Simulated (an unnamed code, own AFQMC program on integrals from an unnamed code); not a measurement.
# The tantalum atom (quartet): AFQMC on the coupled-cluster ladder, def2-SVP, part 2 of 2

unnamed code, Gaussian basis, and an in-house AFQMC program on its integrals; all values are calculated; def2-SVP, frozen cores. The steps go on from the part before.

### Step 14. Phaseless AFQMC, CISD trial on UHF

It reads the integrals that the CCSD(T) run on this determinant wrote.

Launch:

```
afqmc ham --method phaseless --trial cisd --walkers 4000 --populations 20 --least-time 60 --time-step 0.005 --steps-per-block 50 --equilibration-blocks 40 --max-blocks 4000 --target-error 8e-05 --factor-cut 1e-05 --start spin_pure --seed 5875 --release-times 0.24,0.5,1,1.5 --release-step 0.02 --release-every 3 --taylor-order 6
```

Standard output:

```text
orbitals 28  electrons 4 1  factors 199 of 199
reference energy -56.28580678 Eh
CCSD correlation -0.06158658 Eh in 12 cycles, weight of the determinant in the CISD state 0.9224
energy of the start -56.347317 Eh
 block  time / (1/Eh)  mean weight  energy / Eh
     1     0.250  1.0000  -56.347276
     2     0.500  0.9999  -56.347455
     3     0.750  1.0000  -56.347704
     4     1.000  1.0000  -56.347958
     5     1.250  1.0000  -56.348203
     6     1.500  0.9999  -56.348455
     7     1.750  0.9999  -56.348604
     8     2.000  1.0000  -56.348771
     9     2.250  0.9999  -56.348950
    10     2.500  1.0001  -56.349044
    11     2.750  1.0001  -56.349235
    13     3.250  1.0000  -56.349294
    15     3.750  1.0002  -56.349436
    17     4.250  1.0001  -56.349482
    19     4.750  1.0000  -56.349749
    21     5.250  0.9999  -56.349786
    23     5.750  1.0001  -56.349716
    25     6.250  1.0000  -56.349781
    27     6.750  1.0000  -56.350003
    29     7.250  1.0001  -56.350016
    31     7.750  0.9999  -56.350197
    33     8.250  0.9999  -56.350146
    35     8.750  0.9999  -56.350188
    37     9.250  0.9999  -56.349888
    39     9.750  1.0000  -56.350169
    41    10.250  1.0000  -56.350142
    43    10.750  0.9999  -56.350093
    45    11.250  0.9999  -56.350225
    47    11.750  1.0000  -56.350277
    49    12.250  1.0000  -56.350329
    51    12.750  1.0001  -56.350387
    53    13.250  1.0000  -56.350379
    55    13.750  1.0001  -56.350229
    57    14.250  0.9999  -56.350360
    59    14.750  0.9999  -56.350275
    61    15.250  1.0000  -56.349971
    63    15.750  1.0000  -56.350144
    65    16.250  1.0000  -56.350092
    67    16.750  1.0000  -56.349820
    69    17.250  1.0000  -56.349991
    71    17.750  0.9998  -56.349908
    73    18.250  1.0001  -56.349861
    75    18.750  1.0002  -56.349895
    77    19.250  0.9999  -56.350111
    79    19.750  1.0002  -56.349979
    81    20.250  0.9999  -56.350083
    83    20.750  0.9999  -56.349863
    85    21.250  1.0002  -56.349685
    87    21.750  1.0000  -56.349916
    89    22.250  0.9998  -56.350074
error from the spread of 20 populations
released: time / (1/Eh)  energy / Eh  error  mean overlap
  0.24  -56.350146  0.000055  0.9975
  0.50  -56.350207  0.000053  0.9990
  1.00  -56.350299  0.000047  0.9987
  1.50  -56.350484  0.000078  0.9979
energy -56.350117 +/- 0.000047 Eh
```

Hardware: 1 × NVIDIA H100 80GB HBM3 with 1 thread of AMD EPYC 7R13 (Zen 3), shared host.

Energy -1533.3648 ± 0.0013 eV. Caveats: constraint bias not in the error.

### Step 15. Phaseless AFQMC, single-determinant trial on UHF

It reads the integrals that the CCSD(T) run on this determinant wrote.

Launch:

```
afqmc ham --method phaseless --trial hf --walkers 4000 --populations 20 --least-time 40 --time-step 0.005 --steps-per-block 20 --equilibration-blocks 160 --max-blocks 4000 --target-error 0.00042 --factor-cut 1e-05 --start spin_pure --seed 9396 --taylor-order 6
```

Standard output:

```text
orbitals 28  electrons 4 1  factors 199 of 199
reference energy -56.28580678 Eh
CCSD correlation -0.06158658 Eh in 12 cycles, weight of the determinant in the CISD state 0.9224
energy of the start -56.285953 Eh
 block  time / (1/Eh)  mean weight  energy / Eh
     1     0.100  1.0002  -56.293762
     2     0.200  1.0003  -56.300561
     3     0.300  1.0003  -56.306077
     4     0.400  1.0002  -56.310555
     5     0.500  1.0001  -56.314519
     6     0.600  1.0004  -56.318385
     7     0.700  1.0001  -56.321059
     8     0.800  1.0001  -56.323421
     9     0.900  1.0001  -56.325920
    10     1.000  1.0002  -56.327820
    13     1.300  1.0001  -56.332361
    19     1.900  1.0001  -56.337220
    25     2.500  0.9999  -56.340394
    31     3.100  1.0000  -56.343324
    37     3.700  1.0000  -56.343745
    43     4.300  0.9998  -56.344674
    49     4.900  0.9999  -56.346108
    55     5.500  1.0001  -56.346898
    61     6.100  1.0000  -56.348989
    67     6.700  0.9999  -56.347888
    73     7.300  0.9999  -56.347538
    79     7.900  1.0000  -56.347858
    85     8.500  1.0001  -56.349882
    91     9.100  1.0000  -56.348313
    97     9.700  0.9999  -56.347333
   103    10.300  1.0001  -56.349369
   109    10.900  0.9999  -56.346659
   115    11.500  0.9998  -56.347451
   121    12.100  1.0001  -56.347628
   127    12.700  0.9999  -56.347542
   133    13.300  1.0001  -56.346898
   139    13.900  0.9999  -56.348843
   145    14.500  0.9997  -56.347780
   151    15.100  0.9999  -56.349090
   157    15.700  1.0001  -56.348716
   163    16.300  1.0000  -56.346050
   169    16.900  0.9999  -56.346476
   175    17.500  1.0003  -56.347020
   181    18.100  1.0000  -56.347421
   187    18.700  1.0001  -56.347026
   193    19.300  1.0001  -56.348652
   199    19.900  1.0001  -56.349017
   205    20.500  0.9999  -56.345639
   211    21.100  1.0000  -56.345359
   217    21.700  1.0002  -56.347314
   223    22.300  0.9998  -56.347948
   229    22.900  1.0000  -56.345608
   235    23.500  0.9999  -56.346093
error from the spread of 20 populations
energy -56.346961 +/- 0.000409 Eh
```

Energy -1533.2789 ± 0.0111 eV. Caveats: constraint bias not in the error.

### Step 16. Free-projection AFQMC, CISD trial on UHF

It reads the integrals that the CCSD(T) run on this determinant wrote.

Launch:

```
afqmc ham --method free --trial cisd --walkers 4000 --time-step 0.03 --max-blocks 4000 --target-error 0.00017 --factor-cut 1e-05 --seed 2372 --times 0,0.3,0.6,1.2,1.8,2.4,3.6,4.8,6 --taylor-order 8
```

Standard output:

```text
orbitals 28  electrons 4 1  factors 199 of 199
reference energy -56.28580678 Eh
CCSD correlation -0.06158658 Eh in 12 cycles, weight of the determinant in the CISD state 0.9224
repeat  energy at the last time / Eh  error
    10  -56.350683  0.000041
    20  -56.350676  0.000037
    30  -56.350661  0.000026
time / (1/Eh)  energy / Eh  error  mean overlap
  0.00  -56.347391  0.000002  1.0841
  0.30  -56.348447  0.000005  1.0838
  0.60  -56.349071  0.000007  1.0838
  1.20  -56.349717  0.000009  1.0848
  1.80  -56.350037  0.000010  1.0846
  2.40  -56.350216  0.000011  1.0877
  3.60  -56.350426  0.000018  1.0898
  4.80  -56.350556  0.000013  1.0929
  6.00  -56.350664  0.000025  1.0935
energy -56.350664 +/- 0.000025 Eh
```

Hardware: 1 × NVIDIA H100 80GB HBM3 with 1 thread of AMD EPYC 7R13 (Zen 3), shared host.

Energy -1533.3797 ± 0.0007 eV. Caveats: remainder of the start not in the error.

### Step 17. All levels side by side

The full CI on restricted orbitals is not used as the yardstick for these unrestricted rows.

On the UHF determinant, counted from CCSDTQ (a yardstick, not exact):

```
                                                              level  energy (eV)  from CCSDTQ (kcal/mol)  statistical error (kcal/mol)
                                                                 HF   -1531.6148                  +40.90                                    
                                                                MP2   -1532.9478                  +10.16                                    
                                                               CCSD   -1533.2907                   +2.25                                    
                                                            CCSD(T)   -1533.3516                   +0.85                                    
                                                           CCSDT(Q)   -1533.3872                   +0.03                                    
                                                             CCSDTQ   -1533.3884                    0.00                                    
              Phaseless AFQMC, CISD trial, step 0.005, 4000 walkers   -1533.3648                   +0.55                          0.03
Phaseless AFQMC, single-determinant trial, step 0.005, 4000 walkers   -1533.2789                   +2.53                          0.26
         Free-projection AFQMC, CISD trial, step 0.03, 4000 walkers   -1533.3797                   +0.20                          0.02
```

The functionals' totals stand on their own zeros and serve differences with other points: PBE -1547.034 eV; r2SCAN -1547.073 eV; PBE0 -1546.085 eV; B3LYP -1547.186 eV; wB97M-V -1544.274 eV; B2PLYP -1541.391 eV.

### Step 18. Outcome

What follows sums up all 2 parts.

| quantity | value |
| --- | --- |
| CCSD(T) on UHF from CCSDTQ | +0.85 kcal/mol |
| Phaseless AFQMC, CISD trial on UHF from CCSDTQ | +0.55 ± 0.03 kcal/mol |
| Phaseless AFQMC, single-determinant trial on UHF from CCSDTQ | +2.53 ± 0.26 kcal/mol |
| Free-projection AFQMC, CISD trial on UHF from CCSDTQ | +0.20 ± 0.02 kcal/mol |

**Reading.** On UHF the phaseless walk with the CISD trial lies +0.55 kcal/mol from CCSDTQ, 19 times its error bar. A single-determinant trial moves the result by +1.98 kcal/mol. Free projection has no constraint; at the last time it gives +0.20 ± 0.02 kcal/mol, and from a start that isn't spin pure other spins can mix in. Error bars are statistical and leave out the constraint, the time step and what remains of the start. Ta carries a core potential, and spin-orbit coupling is left out.
